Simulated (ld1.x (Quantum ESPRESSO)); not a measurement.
# Tm: generating and testing an ultrasoft potential

Do these settings give a usable potential? It is generated, then checked for transferability, scattering, ghosts and hardness.

The numbers are computed with ld1.x (Quantum ESPRESSO) 7.5 (LDA (PW92), scalar-relativistic, spin-unpolarised reference atom).

## Step 1: The design

The settings as typed:

| Property | Result |
| --- | --- |
| element | thulium (Tm, Z = 69) |
| type | ultrasoft |
| frozen core | [Kr] 4d10 |
| valence charge | 23 |
| reference configuration | 4f13 5s2 5p6 5d0 6s2 6p0 |
| partial waves | 5s (bound): rcut 1.60, rcutus 1.90 bohr; 6s (bound): rcut 1.60, rcutus 1.90 bohr; 5p (bound): rcut 2.70, rcutus 3.20 bohr; 6p (bound, empty): rcut 2.70, rcutus 3.20 bohr; 5d (bound, empty): rcut 2.50, rcutus 2.80 bohr; 5d channel at 1.15 Ry: rcut 2.50, rcutus 2.80 bohr; 4f (bound): rcut 0.95, rcutus 1.30 bohr; 4f channel at 3.9 Ry: rcut 0.95, rcutus 1.30 bohr |
| local potential | all-electron potential smoothed inside 1.90 bohr (lloc = -1) |
| core correction | not asked for |
| augmentation charge | PSQ, radius 0.95 bohr |

The nodes and maxima of the atom's own shells, from an earlier all-electron run, set the scale for the radii.

All-electron outer shells of the reference configuration (LDA (PW92), scalar-relativistic, ld1.x):

```tsv
shell	level (eV)	outermost node (bohr)	outermost maximum (bohr)
4p	-325.67	0.26	0.49
4d	-171.46	0.24	0.50
5s	-53.55	0.59	1.10
5p	-27.06	0.64	1.26
6s	-4.03	1.49	3.25
4f	-3.32	–	0.49
6p	-1.17	1.84	4.67
5d	-0.95	0.72	2.12
```

## Step 2: Generation

The input, Tm.in:

```
 &input
   title='Tm', zed=69., rel=1, dft='PW', iswitch=3,
   config='[Xe] 4f13 5d0 6s2 6p0',
   nld=4, rlderiv=3.50, eminld=-6.0, emaxld=5.0, deld=0.02
 /
 &inputp
   pseudotype=3, tm=.true., lloc=-1, rcloc=1.90,
   nlcc=.false.,
   which_augfun='PSQ', rmatch_augfun=0.95,
   file_pseudopw='Tm.UPF', file_wfcaegen='ae.wfc', file_wfcncgen='nc.wfc', file_beta='beta', file_chi='chi', file_wfcusgen='us.wfc'
 /
8
5S  1  0   2.00   0.00  1.60  1.90  0.0
6S  2  0   2.00   0.00  1.60  1.90  0.0
5P  2  1   6.00   0.00  2.70  3.20  0.0
6P  3  1   0.00   0.00  2.70  3.20  0.0
5D  3  2   0.00   0.00  2.50  2.80  0.0
5D  3  2   0.00   1.15  2.50  2.80  0.0
4F  4  3  13.00   0.00  0.95  1.30  0.0
4F  4  3   0.00   3.90  0.95  1.30  0.0
 &test
   configts(1)='4f13 5s2 5p6 5d0 6s2 6p0'
 /
```

The run is started by

```sh
$ ld1.x < Tm.in > Tm.out
```

The output, Tm.out (without the banner and most projector matrices):

```text
     Program LD1 v.7.5
     --------------------------- All-electron run ----------------------------

     Tm
     scalar relativistic calculation

     atomic number is 69.00
     dft =PW   lsd =0 sic =0 latt =0  beta=0.20 tr2=1.0E-14
     Exchange-correlation= PW
                           (   1   4   0   0   0   0   0)
     mesh =1269 r(mesh) = 101.07810 a.u. xmin = -7.00 dx = 0.01250
     1 Ry =  13.60569312 eV, c = 137.03599908

     n l     nl                  e(Ry)          e(Ha)          e(eV)
     1 0     1S 1( 2.00)     -4353.9933     -2176.9967    -59239.0971
     2 0     2S 1( 2.00)      -734.6674      -367.3337     -9995.6592
     2 1     2P 1( 6.00)      -648.9068      -324.4534     -8828.8264
     3 0     3S 1( 2.00)      -165.0719       -82.5359     -2245.9173
     3 1     3P 1( 6.00)      -139.1066       -69.5533     -1892.6411
     4 0     4S 1( 2.00)       -32.4726       -16.2363      -441.8127
     4 1     4P 1( 6.00)       -23.9364       -11.9682      -325.6707
     3 2     3D 1(10.00)      -106.9950       -53.4975     -1455.7415
     5 0     5S 1( 2.00)        -3.9355        -1.9678       -53.5457
     5 1     5P 1( 6.00)        -1.9886        -0.9943       -27.0556
     4 2     4D 1(10.00)       -12.6018        -6.3009      -171.4562
     4 3     4F 1(13.00)        -0.2438        -0.1219        -3.3170
     5 2     5D 1( 0.00)        -0.0699        -0.0350        -0.9514
     6 0     6S 1( 2.00)        -0.2963        -0.1482        -4.0317
     6 1     6P 1( 0.00)        -0.0859        -0.0430        -1.1687

     final scf error:  7.2E-15 reached in  37 iterations

     Etot =  -27118.051474 Ry,  -13559.025737 Ha, -368959.886455 eV

     Ekin =   29472.253409 Ry,   14736.126704 Ha,  400990.435523 eV
     Encl =  -66672.366827 Ry,  -33336.183413 Ha, -907123.762831 eV
     Eh   =   10635.442564 Ry,    5317.721282 Ha,  144702.567746 eV
     Exc  =    -553.380620 Ry,    -276.690310 Ha,   -7529.126894 eV

     normalization and overlap integrals

     s(1S/1S) =  1.000000  <r> =   0.0200  <r2> =    0.0005  r(max) =   0.0126
     s(2S/2S) =  1.000000  <r> =   0.0849  <r2> =    0.0085  r(max) =   0.0718
     s(2P/2P) =  1.000000  <r> =   0.0754  <r2> =    0.0069  r(max) =   0.0588
     s(3S/3S) =  1.000000  <r> =   0.2212  <r2> =    0.0559  r(max) =   0.2026
     s(3P/3P) =  1.000000  <r> =   0.2205  <r2> =    0.0563  r(max) =   0.2001
     s(4S/4S) =  1.000000  <r> =   0.4981  <r2> =    0.2802  r(max) =   0.4623
     s(4P/4P) =  1.000000  <r> =   0.5287  <r2> =    0.3183  r(max) =   0.4860
     s(3D/3D) =  1.000000  <r> =   0.1999  <r2> =    0.0469  r(max) =   0.1638
     s(5S/5S) =  1.000000  <r> =   1.2297  <r2> =    1.7063  r(max) =   1.0952
     s(5P/5P) =  1.000000  <r> =   1.4750  <r2> =    2.4886  r(max) =   1.2566
     s(4D/4D) =  1.000000  <r> =   0.5719  <r2> =    0.3800  r(max) =   0.4983
     s(4F/4F) =  1.000000  <r> =   0.8109  <r2> =    0.9281  r(max) =   0.4921
     s(5D/5D) =  1.000000  <r> =   3.6113  <r2> =   17.1359  r(max) =   2.1242
     s(6S/6S) =  1.000000  <r> =   3.9164  <r2> =   17.5330  r(max) =   3.2492
     s(6P/6P) =  1.000000  <r> =   5.7471  <r2> =   38.2656  r(max) =   4.6688

     ------------------------ End of All-electron run ------------------------

     --------------------- Generating US pseudopotential ---------------------

      Generating local potential from pseudized AE potential:
      Matching radius rcloc =   1.9000

      Local pseudo, rcloc= 1.898 Estimated cut-off energy=     6.93 Ry
      Wfc-us  5S rcutus= 1.898  Estimated cut-off energy=    15.08 Ry
      Wfc-us  6S rcutus= 1.898  Estimated cut-off energy=    30.02 Ry
      Wfc-us  5P rcutus= 3.209  Estimated cut-off energy=     8.68 Ry
      Wfc-us  6P rcutus= 3.209  Estimated cut-off energy=     6.69 Ry
      Wfc-us  5D rcutus= 2.832  Estimated cut-off energy=    14.02 Ry
      Wfc-us  5D rcutus= 2.832  Estimated cut-off energy=    24.09 Ry
      Wfc-us  4F rcutus= 1.305  Estimated cut-off energy=    93.49 Ry
      Wfc-us  4F rcutus= 1.305  Estimated cut-off energy=    80.93 Ry

     Q pseudized with Bessel functions
     Expected ecutrho=     777.6748 due to l1=  3   l2=  3

     ------------------- End of pseudopotential generation -------------------

     [... the all-electron block is printed once more ...]


     Computing logarithmic derivative in   3.48045
     Computing logarithmic derivative in   3.48045
     Computing the partial wave expansion
     R is outside the sphere for l=    0 j= 0.00
     R is outside the sphere for l=    0 j= 0.00
     R is outside the sphere for l=    1 j= 0.00
     R is outside the sphere for l=    1 j= 0.00
     R is outside the sphere for l=    2 j= 0.00
     R is outside the sphere for l=    2 j= 0.00
     R is outside the sphere for l=    3 j= 0.00
     R is outside the sphere for l=    3 j= 0.00

     ---------------------- Testing the pseudopotential ----------------------

     Tm
     scalar relativistic calculation

     atomic number is 69.00   valence charge is 23.00
     dft =PW   lsd =0 sic =0 latt =0  beta=0.20 tr2=1.0E-14
     mesh =1269 r(mesh) = 101.07810 xmin = -7.00 dx = 0.01250

     n l     nl             e AE (Ry)        e PS (Ry)    De AE-PS (Ry)
     4 3     4F   1(13.00)       -0.24379       -0.24374       -0.00005
     1 0     5S   1( 2.00)       -3.93554       -3.93550       -0.00004
     2 1     5P   1( 6.00)       -1.98855       -1.98852       -0.00004
     3 2     5D   1( 0.00)       -0.06993       -0.06992       -0.00001
     2 0     6S   1( 2.00)       -0.29632       -0.29631       -0.00001
     3 1     6P   1( 0.00)       -0.08590       -0.08590       -0.00000

     eps = 9.2E-16  iter =  9

     Etot =  -27118.051474 Ry,  -13559.025737 Ha, -368959.886455 eV
     Etotps =  -476.222295 Ry,    -238.111148 Ha,   -6479.334405 eV

     Ekin =      87.858946 Ry,      43.929473 Ha,    1195.381855 eV
     Encl =   -1044.821777 Ry,    -522.410888 Ha,  -14215.524462 eV
     Ehrt =     467.382667 Ry,     233.691333 Ha,    6359.065133 eV
     Ecxc =     -46.314409 Ry,     -23.157205 Ha,    -630.139638 eV
     Epseu=      59.672278 Ry,      29.836139 Ha,     811.882707 eV

     ---------------------- End of pseudopotential test ----------------------
```

Run time: 2.6 s. Hardware: 1 thread of Neoverse-V1, shared host. This counts the later configuration tests of the new file too.

All-electron and pseudo partial waves u(r) = r·R(r), from the program's wave files:

| r (bohr) | 4f AE | 4f PS | 6p AE | 6p PS |
| --- | --- | --- | --- | --- |
| 0.160 | 0.3344 | 0.0039 | -0.0672 | -0.0001 |
| 0.320 | 0.9376 | 0.0524 | 0.0656 | -0.0002 |
| 0.480 | 1.1316 | 0.2019 | 0.0856 | -0.0001 |
| 0.640 | 1.0650 | 0.4317 | -0.0101 | 0.0008 |
| 0.800 | 0.9202 | 0.6315 | -0.1062 | 0.0030 |
| 0.960 | 0.7709 | 0.6983 | -0.1623 | 0.0072 |
| 1.120 | 0.6397 | 0.6352 | -0.1774 | 0.0141 |
| 1.280 | 0.5306 | 0.5306 | -0.1618 | 0.0242 |
| 1.440 | 0.4418 | 0.4418 | -0.1263 | 0.0380 |
| 1.600 | 0.3698 | 0.3698 | -0.0793 | 0.0557 |
| 1.760 | 0.3115 | 0.3115 | -0.0268 | 0.0774 |
| 1.920 | 0.2641 | 0.2641 | 0.0272 | 0.1028 |
| 2.080 | 0.2253 | 0.2253 | 0.0802 | 0.1315 |
| 2.240 | 0.1933 | 0.1933 | 0.1306 | 0.1629 |
| 2.400 | 0.1667 | 0.1667 | 0.1775 | 0.1959 |
| 2.560 | 0.1446 | 0.1446 | 0.2206 | 0.2297 |
| 2.720 | 0.1260 | 0.1260 | 0.2595 | 0.2632 |
| 2.880 | 0.1104 | 0.1104 | 0.2943 | 0.2953 |
| 3.040 | 0.0970 | 0.0970 | 0.3251 | 0.3252 |
| 3.200 | 0.0856 | 0.0856 | 0.3520 | 0.3520 |
| 3.360 | 0.0758 | 0.0758 | 0.3753 | 0.3753 |
| 3.520 | 0.0674 | 0.0674 | 0.3950 | 0.3950 |
| 3.680 | 0.0600 | 0.0600 | 0.4116 | 0.4116 |
| 3.840 | 0.0536 | 0.0536 | 0.4250 | 0.4250 |
| 4.000 | 0.0480 | 0.0480 | 0.4357 | 0.4357 |
| 4.160 | 0.0430 | 0.0430 | 0.4437 | 0.4437 |

## Step 3: Configuration tests

The input, Tm.test.in:

```
 &input
   title='Tm', zed=69., rel=1, dft='PW', iswitch=2,
   config='[Xe] 4f13 5d0 6s2 6p0'
 /
 &test
   file_pseudo='Tm.UPF', nconf=10,
   configts(1)='4f13 5s2 5p6 5d0 6s2 6p0',
   configts(2)='4f13 5s2 5p6 5d0 6s1 6p0',
   configts(3)='4f13 5s2 5p6 5d0 6s0 6p0',
   configts(4)='4f12 5s2 5p6 5d0 6s0 6p0',
   configts(5)='4f12 5s2 5p6 5d1 6s2 6p0',
   configts(6)='4f13 5s2 5p6 5d0 6s0 6p2',
   configts(7)='4f12 5s2 5p6 5d1 6s1 6p0',
   configts(8)='4f13 5s2 5p6 5d1 6s1 6p0',
   configts(9)='4f13 5s2 5p6 5d0 6s2 6p0', lsdts(9)=1,
   configts(10)='4f13 5s2 5p6 5d0 6s1 6p0', lsdts(10)=1
 /
```

The run is started by

```sh
$ ld1.x < Tm.test.in > Tm.test.out
```

Tm.test.out, the pseudopotential blocks, each with the warnings that came before it:

```text
     ---------------------- Testing the pseudopotential ----------------------

     Tm
     scalar relativistic calculation

     atomic number is 69.00   valence charge is 23.00
     dft =PW   lsd =0 sic =0 latt =0  beta=0.20 tr2=1.0E-14
     mesh =1269 r(mesh) = 101.07810 xmin = -7.00 dx = 0.01250

     n l     nl             e AE (Ry)        e PS (Ry)    De AE-PS (Ry)
     4 3     4F   1(13.00)       -0.24379       -0.24374       -0.00005
     1 0     5S   1( 2.00)       -3.93554       -3.93550       -0.00004
     2 1     5P   1( 6.00)       -1.98855       -1.98852       -0.00004
     3 2     5D   1( 0.00)       -0.06993       -0.06992       -0.00001
     2 0     6S   1( 2.00)       -0.29632       -0.29631       -0.00001
     3 1     6P   1( 0.00)       -0.08590       -0.08590       -0.00000

     eps = 7.2E-16  iter =  9

     Etot =  -27118.051475 Ry,  -13559.025737 Ha, -368959.886456 eV
     Etotps =  -476.222295 Ry,    -238.111147 Ha,   -6479.334403 eV

     Ekin =      87.858946 Ry,      43.929473 Ha,    1195.381857 eV
     Encl =   -1044.821777 Ry,    -522.410888 Ha,  -14215.524460 eV
     Ehrt =     467.382667 Ry,     233.691333 Ha,    6359.065131 eV
     Ecxc =     -46.314409 Ry,     -23.157205 Ha,    -630.139638 eV
     Epseu=      59.672278 Ry,      29.836139 Ha,     811.882707 eV

     ---------------------- End of pseudopotential test ----------------------

     Warning: n=2, l=1 expected 0 nodes, found 1
     Warning: n=4, l=3 expected 0 nodes, found 1
     ---------------------- Testing the pseudopotential ----------------------

     Tm
     [...]
     n l     nl             e AE (Ry)        e PS (Ry)    De AE-PS (Ry)
     4 3     4F   1(13.00)       -0.73934       -0.74185        0.00251
     1 0     5S   1( 2.00)       -4.43671       -4.43907        0.00236
     2 1     5P   1( 6.00)       -2.48818       -2.48563       -0.00255
     3 2     5D   1( 0.00)       -0.50303       -0.50365        0.00062
     2 0     6S   1( 1.00)       -0.69395       -0.69414        0.00018
     3 1     6P   1( 0.00)       -0.41488       -0.41395       -0.00093

     eps = 1.6E-15  iter = 20

     Etot =  -27117.560823 Ry,  -13558.780412 Ha, -368953.210807 eV
     Etotps =  -475.731397 Ry,    -237.865698 Ha,   -6472.655393 eV
     dEtot_ae =       0.490651 Ry
     dEtot_ps =       0.490898 Ry,   Delta E=      -0.000247 Ry

     [...]
     ---------------------- End of pseudopotential test ----------------------

     ---------------------- Testing the pseudopotential ----------------------

     Tm
     [...]
     n l     nl             e AE (Ry)        e PS (Ry)    De AE-PS (Ry)
     4 3     4F   1(13.00)       -1.31388       -1.32361        0.00973  !
     1 0     5S   1( 2.00)       -5.01925       -5.02842        0.00917  !
     2 1     5P   1( 6.00)       -3.06649       -3.05948       -0.00700  !
     3 2     5D   1( 0.00)       -1.00083       -1.00456        0.00374
     2 0     6S   1( 0.00)       -1.10767       -1.10937        0.00170
     3 1     6P   1( 0.00)       -0.75092       -0.74742       -0.00349

     eps = 1.1E-15  iter = 19

     Etot =  -27116.656231 Ry,  -13558.328115 Ha, -368940.903194 eV
     Etotps =  -474.825709 Ry,    -237.412855 Ha,   -6460.332888 eV
     dEtot_ae =       1.395244 Ry
     dEtot_ps =       1.396586 Ry,   Delta E=      -0.001342 Ry

     [...]
     ---------------------- End of pseudopotential test ----------------------

     ---------------------- Testing the pseudopotential ----------------------

     Tm
     [...]
     n l     nl             e AE (Ry)        e PS (Ry)    De AE-PS (Ry)
     4 3     4F   1(12.00)       -2.65311       -2.73818        0.08507  !
     1 0     5S   1( 2.00)       -6.18637       -6.27152        0.08515  !
     2 1     5P   1( 6.00)       -4.15421       -4.11382       -0.04039  !
     3 2     5D   1( 0.00)       -1.85602       -1.90195        0.04594  !
     2 0     6S   1( 0.00)       -1.75949       -1.77883        0.01934  !
     3 1     6P   1( 0.00)       -1.30044       -1.26304       -0.03740  !

     eps = 7.4E-15  iter = 15

     Etot =  -27114.689198 Ry,  -13557.344599 Ha, -368914.140349 eV
     Etotps =  -472.815493 Ry,    -236.407746 Ha,   -6432.982501 eV
     dEtot_ae =       3.362277 Ry
     dEtot_ps =       3.406802 Ry,   Delta E=      -0.044525 Ry

     [...]
     ---------------------- End of pseudopotential test ----------------------

     Warning: n=3, l=1 expected 1 nodes, found 0
     ---------------------- Testing the pseudopotential ----------------------

     Tm
     [...]
     n l     nl             e AE (Ry)        e PS (Ry)    De AE-PS (Ry)
     4 3     4F   1(12.00)       -0.71724       -0.74605        0.02881  !
     1 0     5S   1( 2.00)       -4.24810       -4.28275        0.03465  !
     2 1     5P   1( 6.00)       -2.24227       -2.20921       -0.03306  !
     3 2     5D   1( 1.00)       -0.15734       -0.16324        0.00590  !
     2 0     6S   1( 2.00)       -0.34069       -0.34011       -0.00059
     3 1     6P   1( 0.00)       -0.10220       -0.09274       -0.00946  !

     eps = 2.3E-15  iter = 17

     Etot =  -27117.686314 Ry,  -13558.843157 Ha, -368954.918190 eV
     Etotps =  -475.846874 Ry,    -237.923437 Ha,   -6474.226544 eV
     dEtot_ae =       0.365161 Ry
     dEtot_ps =       0.375421 Ry,   Delta E=      -0.010260 Ry

     [...]
     ---------------------- End of pseudopotential test ----------------------
```


The tests as a table, with energies relative to 4f13 5s2 5p6 5d0 6s2 6p0. A star marks tests that logged a warning.

```tsv
valence configuration	charge	ΔE all-electron (eV)	error AE − PS (meV)
4f13 5s2 5p6 5d0 6s1 6p0 *	+1	6.676	-3.4
4f13 5s2 5p6 5d0 6s0 6p0	+2	18.983	-18
4f12 5s2 5p6 5d0 6s0 6p0	+3	45.746	-606
4f12 5s2 5p6 5d1 6s2 6p0 *	0	4.968	-140
```

## Step 4: Logarithmic derivatives

Taken from the files of the generation run. The phase is arctan(r·u′/u) with u = r·R, unwrapped, with energies in Ry. A pole is an energy at which the radial function vanishes at the test radius. The pseudo phase is shifted by a multiple of π to meet the all-electron one at the reference energy. Levels narrower than the energy grid can be missing from the poles. Left out: s, d, where the overlap operator is not positive , so their phases aren't trusted. The last column is the largest difference on the grid between −1 and +1 Ry.

```tsv
channel	radius (bohr)	reference (Ry)	poles AE	poles PS	window around the reference with phases within 0.05 rad (Ry)	largest difference near zero (rad)
p	3.48	-0.09	-1.96, 1.91	-1.96, 1.70	below 2.1	0.018
f	3.48	-0.24	-0.23, 2.54	-0.23, 2.54	the whole range	0.003
```

Phases (rad) along the scan:

| E (Ry) | p AE | p PS | f AE | f PS |
| --- | --- | --- | --- | --- |
| -6.00 | 1.449 | 1.449 | 1.458 | 1.458 |
| -5.48 | 1.443 | 1.442 | 1.454 | 1.454 |
| -4.96 | 1.435 | 1.435 | 1.448 | 1.448 |
| -4.44 | 1.427 | 1.426 | 1.442 | 1.442 |
| -3.92 | 1.416 | 1.415 | 1.435 | 1.435 |
| -3.40 | 1.402 | 1.401 | 1.426 | 1.426 |
| -2.88 | 1.382 | 1.381 | 1.416 | 1.416 |
| -2.36 | 1.341 | 1.341 | 1.403 | 1.403 |
| -1.84 | -1.728 | -1.728 | 1.385 | 1.385 |
| -1.32 | -1.823 | -1.824 | 1.362 | 1.362 |
| -0.80 | -1.913 | -1.913 | 1.326 | 1.326 |
| -0.28 | -2.125 | -2.125 | 1.147 | 1.148 |
| 0.24 | -3.113 | -3.120 | -1.956 | -1.955 |
| 0.76 | -4.332 | -4.351 | -2.269 | -2.266 |
| 1.28 | -4.592 | -4.614 | -3.708 | -3.697 |
| 1.80 | -4.697 | -4.732 | -4.478 | -4.475 |
| 2.32 | -4.766 | -4.838 | -4.666 | -4.665 |
| 2.84 | -4.834 | -5.057 | -4.769 | -4.768 |
| 3.36 | -4.932 | -6.783 | -4.875 | -4.875 |
| 3.88 | -5.182 | -7.620 | -5.113 | -5.113 |
| 4.40 | -6.570 | -7.754 | -6.705 | -6.698 |
| 4.92 | -7.508 | -7.814 | -7.582 | -7.579 |

## Step 5: Cutoff and ghost test in a Bessel basis

A separate test, outside the generator: the pseudo-atom's Hamiltonian at the reference potential is diagonalised in spherical Bessel functions j_l(qr) that vanish at 20 bohr, with q² up to the cutoff.

No cutoffs are read. The overlap operator is not positive in s, d (lowest eigenvalue -0.127), so the test is not defined there. The ghost test is not conclusive.

## Step 6: Outcome

| quantity | value |
| --- | --- |
| cutoffs | not determined |
| bound ghosts | not determined |
| largest test error (AE − PS) | -606 meV, for 4f12 5s2 5p6 5d0 6s0 6p0 (5 tests unsolved) |
| largest phase difference near zero energy, channels read | 0.018 rad |
| lowest eigenvalue of the overlap (Bessel basis) | -0.127 (d) |
| density cutoff estimated by the generator | 778 Ry |

In words: The overlap operator is not positive definite in s, d, so a plane-wave run would break down once the basis is large enough. By total energies transferability is poor: the largest error is 606 meV on 45.7 eV, for 4f12 5s2 5p6 5d0 6s0 6p0. That test lies far up in energy; among those under 40 eV, nearer to bonding, the largest error is 140 meV. The test run broke off, so later configurations gave nothing; the verdict rests on few tests. No cutoffs are read. Ghosts could not be judged. Near zero energy the phases of the channels with partial waves that could be evaluated agree within 0.018 rad. All of this concerns the isolated atom, not yet a solid.
